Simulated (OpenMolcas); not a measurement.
**One shape, several levels: AlSiH5O2 (SMILES O[SiH2][O][AlH2])**

Aim: a comparison of 6 runs (HF/STO-3G, B3LYP/6-31G*, B3LYP/cc-pVDZ, PBE0/cc-pVDZ, r2SCAN/cc-pVDZ, MP2/cc-pVDZ) of AlSiH5O2. 

The results are computed with OpenMolcas 26.06.

1 further run of the same task is left out (set aside as unsound or not needed).

**1. The molecule**

AlSiH5O2: 9 atoms, total charge 0, spin state singlet. SMILES: `O[SiH2][O][AlH2]`. The Si2–H7 distance was set to 1.710 Å, away from the relaxed value.

Bond lengths: O1–Si2 1.642 Å, Si2–O3 1.619 Å, O3–Al4 1.683 Å, O1–H5 0.958 Å, Si2–H6 1.480 Å, Al4–H8 1.580 Å, Al4–H9 1.579 Å. Angles: O1–Si2–O3 112.5°, Si2–O3–Al4 173.6°, O1–Si2–H6 104.7°, O3–Si2–H6 110.1°, Si2–O1–H5 117.9°, O3–Al4–H8 117.8°, O3–Al4–H9 118.1°, H8–Al4–H9 124.1°. A long bond or contact: Si2–H7 1.710 Å.

**2. The energy at HF/STO-3G (run 1)**

Input file run.inp:

```
>>> EXPORT MOLCAS_PRINT=2

&GATEWAY
  BASLIB=$CurrDir
  COORD
  9
  angstrom
  O       -0.718541       1.774160      -1.100331
  Si       0.249559       1.141460       0.064769
  O        0.327359      -0.474140      -0.004431
  Al       0.402259      -2.135740      -0.262731
  H       -1.664241       1.650560      -1.013031
  H        1.582659       1.727560      -0.197131
  H       -0.337300       1.564900       1.614200
  H       -0.882941      -2.850940      -0.838931
  H        1.742159      -2.885840       0.103269
  BASIS=STO-3G
  GROUP=NoSym

&SEWARD

&SCF
  THRESHOLDS=1e-10 1e-07 1e-07 1e-05
  PRORBITALS=0
```

The basis set STO-3G is read from a file made from the Basis Set Exchange's data (not shown).

The run is started by

```console
$ export MOLCAS_MEM=1860
$ pymolcas run.inp > run.log
```

Standard output:

```text
--- Start Module: gateway ---
[...]
--- Stop Module: gateway /rc=_RC_ALL_IS_WELL_ ---
--- Start Module: seward ---
[...]
      Basis functions           33
--- Stop Module: seward /rc=_RC_ALL_IS_WELL_ ---
[...]
--- Start Module: scf ---
[...]
       Convergence after  12 Iterations
[...]
::    Total SCF energy                               -675.2378461802
[...]
      Total spin, S                                     0.0000000000
[...]
      Total electronic charge=   48.000000
      Total            charge=   -0.000000
[...]
      Dipole Moment (debye):
      Origin of the operator (angstrom)=    0.1307   -0.0619   -0.2531
                   X= -5.2749E-01               Y= -1.0917E+00               Z=  4.8532E-01           Total=  1.3060E+00
      Quadrupole Moment (debye*angstrom):
[...]
--- Stop Module: scf /rc=_RC_ALL_IS_WELL_ ---
[...]
```

It took 3.3 s on 1 thread of AMD EPYC 7R43 (Zen 3), shared host; peak memory 0.37 GiB.

**3. A single-point energy at B3LYP/6-31G(d) (spherical functions) (run 2)**

Input file struct.xyz:

```xyz
9

O     -0.718541     1.774160    -1.100331
Si     0.249559     1.141460     0.064769
O      0.327359    -0.474140    -0.004431
Al     0.402259    -2.135740    -0.262731
H     -1.664241     1.650560    -1.013031
H      1.582659     1.727560    -0.197131
H     -0.337300     1.564900     1.614200
H     -0.882941    -2.850940    -0.838931
H      1.742159    -2.885840     0.103269
```

Input file job.inp:

```
* AlH5O2Si Kohn-Sham DFT
>>> EXPORT MOLCAS_PRINT=2

&gateway
 baslib = $CurrDir
 coord = struct.xyz
 basis = 6-31Gs
 group = NoSym

&seward
 gridinput
 Grid=UltraFine
 End of Grid

&scf
 ksdft = B3LYP
 thresholds = 1e-10 1e-07 1e-07 1e-05
 prorbitals = 0
```

The basis set 6-31G* is read from a file made from the Basis Set Exchange's data (not shown).

The run is started by

```console
$ export MOLCAS_MEM=1860
$ pymolcas job.inp > job.log
```

Standard output:

```text
--- Start Module: gateway ---
[...]
--- Stop Module: gateway /rc=_RC_ALL_IS_WELL_ ---
--- Start Module: seward ---
[...]
      Basis functions           74
--- Stop Module: seward /rc=_RC_ALL_IS_WELL_ ---
[...]
--- Start Module: scf ---
[...]
       Convergence after  13 Iterations
[...]
::    Total KS-DFT energy                            -685.4833080400
[...]
      Total spin, S                                     0.0000000000
[...]
      Total electronic charge=   48.000000
      Total            charge=   -0.000000
[...]
      Dipole Moment (debye):
      Origin of the operator (angstrom)=    0.1307   -0.0619   -0.2531
                   X= -1.0322E+00               Y= -1.0132E+00               Z=  3.6421E-02           Total=  1.4469E+00
      Quadrupole Moment (debye*angstrom):
[...]
--- Stop Module: scf /rc=_RC_ALL_IS_WELL_ ---
[...]
```

Wall time 29 s (1 thread of AMD EPYC 7R43 (Zen 3), shared host); peak memory 0.43 GiB.

Run 3 isn't shown in full; the table further down has it.

**4. A single-point energy at PBE0/cc-pVDZ (run 4)**

Input file job.input:

```
>>> EXPORT MOLCAS_PRINT=2
&GATEWAY
BasLib
$CurrDir
Coord
9
angstrom
O       -0.718541       1.774160      -1.100331
Si       0.249559       1.141460       0.064769
O        0.327359      -0.474140      -0.004431
Al       0.402259      -2.135740      -0.262731
H       -1.664241       1.650560      -1.013031
H        1.582659       1.727560      -0.197131
H       -0.337300       1.564900       1.614200
H       -0.882941      -2.850940      -0.838931
H        1.742159      -2.885840       0.103269
Basis
cc-pVDZ
Group
NoSym
&SEWARD
GridInput
Grid=UltraFine
End of Grid
&SCF
KSDFT
PBE0
Thresholds
1e-10 1e-07 1e-07 1e-05
PrOrbitals
1 2
```

The basis set cc-pVDZ is read from a file made from the Basis Set Exchange's data (not shown).

The run is started by

```console
$ export MOLCAS_MEM=1860
$ pymolcas job.input > job.log
```

Standard output:

```text
--- Start Module: gateway ---
[...]
--- Stop Module: gateway /rc=_RC_ALL_IS_WELL_ ---
--- Start Module: seward ---
[...]
      Basis functions           89
--- Stop Module: seward /rc=_RC_ALL_IS_WELL_ ---
[...]
--- Start Module: scf ---
[...]
       Convergence after  13 Iterations
[...]
::    Total KS-DFT energy                            -685.0696220418
[...]
      Total spin, S                                     0.0000000000
[...]
      Total electronic charge=   48.000000
      Total            charge=   -0.000000
[...]
      Dipole Moment (debye):
      Origin of the operator (angstrom)=    0.1307   -0.0619   -0.2531
                   X= -9.7726E-01               Y= -9.8275E-01               Z= -2.4014E-02           Total=  1.3861E+00
      Quadrupole Moment (debye*angstrom):
[...]
--- Stop Module: scf /rc=_RC_ALL_IS_WELL_ ---
[...]
```

Run time: 37 s. Hardware: 1 thread of AMD EPYC 7R43 (Zen 3), shared host; peak memory 0.49 GiB.

Run 5 isn't shown in full; the table further down has it.

**5. The energy at MP2/cc-pVDZ (run 6)**

Input file mol.input:

```
* AlH5O2Si MP2
&GATEWAY
BasLib=$CurrDir
Coord
9
bohr
O     -1.35784570     3.35267650    -2.07932424
Si     0.47159816     2.15704678     0.12239567
O      0.61861885    -0.89599474    -0.00837338
Al     0.76015934    -4.03596367    -0.49648963
H     -3.14495970     3.11910635    -1.91435115
H      2.99079206     3.26461526    -0.37252360
H     -0.63740462     2.95723241     3.05039591
H     -1.66851667    -5.38749580    -1.58534983
H      3.29220338    -5.45344724     0.19515013
Basis=cc-pVDZ
Group=NoSym
&SEWARD
&SCF
Thresholds=1e-10 1e-07 1e-07 1e-05
PrOrbitals=1 1
&MBPT2
Frozen=12
```

The basis set cc-pVDZ is read from a file made from the Basis Set Exchange's data (not shown).

The run is started by

```console
$ export MOLCAS_MEM=1860
$ pymolcas mol.input > mol.log
```

Standard output:

```text
--- Start Module: gateway ---
[...]
--- Stop Module: gateway /rc=_RC_ALL_IS_WELL_ ---
[...]
      Basis functions           89
[...]
--- Start Module: scf ---
[...]
       Convergence after  12 Iterations
[...]
::    Total SCF energy                               -683.6064584224
[...]
      Total spin, S                                     0.0000000000
[...]
      Total electronic charge=   48.000000
      Total            charge=   -0.000000
[...]
      Dipole Moment (debye):
      Origin of the operator (angstrom)=    0.1307   -0.0619   -0.2531
                   X= -9.3443E-01               Y= -1.1688E+00               Z=  9.1253E-02           Total=  1.4992E+00
      Quadrupole Moment (debye*angstrom):
[...]
--- Stop Module: scf /rc=_RC_ALL_IS_WELL_ ---
[...]
--- Start Module: mbpt2 ---
[...]
WARNING!
Default frozen orbitals as non valence orbitals is overwritten by user input.
Default values:   6
[...]
       Reference weight ( Cref**2 )         =        0.85855
::    Total MBPT2 energy                             -684.1405213153
[...]
      Total MBPT2 calculations                           0.51      0.59
--- Stop Module: mbpt2 /rc=_RC_ALL_IS_WELL_ ---
[...]
```

Wall time 13 s (1 thread of AMD EPYC 7R43 (Zen 3), shared host); peak memory 0.49 GiB.

**6. The series**

```csv
run,level,integration grid,frozen core orbitals,energy (Eh),dipole moment (D) of the reference,HOMO energy (eV),LUMO energy (eV),wall time
1,HF/STO-3G,–,–,-675.237846,1.31,-7.76,9.36,3.3 s
2,B3LYP/6-31G* (spherical functions),UltraFine,–,-685.483308,1.45,-7.90,-1.32,29 s
3,B3LYP/cc-pVDZ,UltraFine,–,-685.517964,1.35,-7.88,-1.39,38 s
4,PBE0/cc-pVDZ,UltraFine,–,-685.069622,1.39,-8.10,-1.19,37 s
5,r2SCAN/cc-pVDZ,UltraFine,–,-685.344693,1.37,-7.08,-1.60,58 s
6,MP2/cc-pVDZ,–,12,-684.140521,1.50,-11.43,1.48,13 s
```

**7. Outcome**

```
                                           quantity          value
                                run 6: total energy  -684.14052 Eh
          run 6: dipole moment (mean-field density)         1.50 D
         run 6: HOMO energy (Hartree–Fock orbitals)      -11.43 eV
         run 6: LUMO energy (Hartree–Fock orbitals)        1.48 eV
       run 6: HOMO–LUMO gap (Hartree–Fock orbitals)       12.91 eV
run 6: correlation energy (12 core orbitals frozen)     -534.1 mEh
```

Over runs 1, 2, 3, 4, 5 the dipole moment (its size) runs from 1.31 D (HF/STO-3G) to 1.45 D (B3LYP/6-31G*). The two ends differ in method and basis. Over runs 1, 2, 3, 4, 5 the HOMO–LUMO gap runs from 5.48 eV (r2SCAN/cc-pVDZ) to 17.12 eV (HF/STO-3G). Totals of different functionals can't be ranked against each other. In run 1 the basis is minimal, so the values are rough. All runs together took 3 min, the longest 58 s.
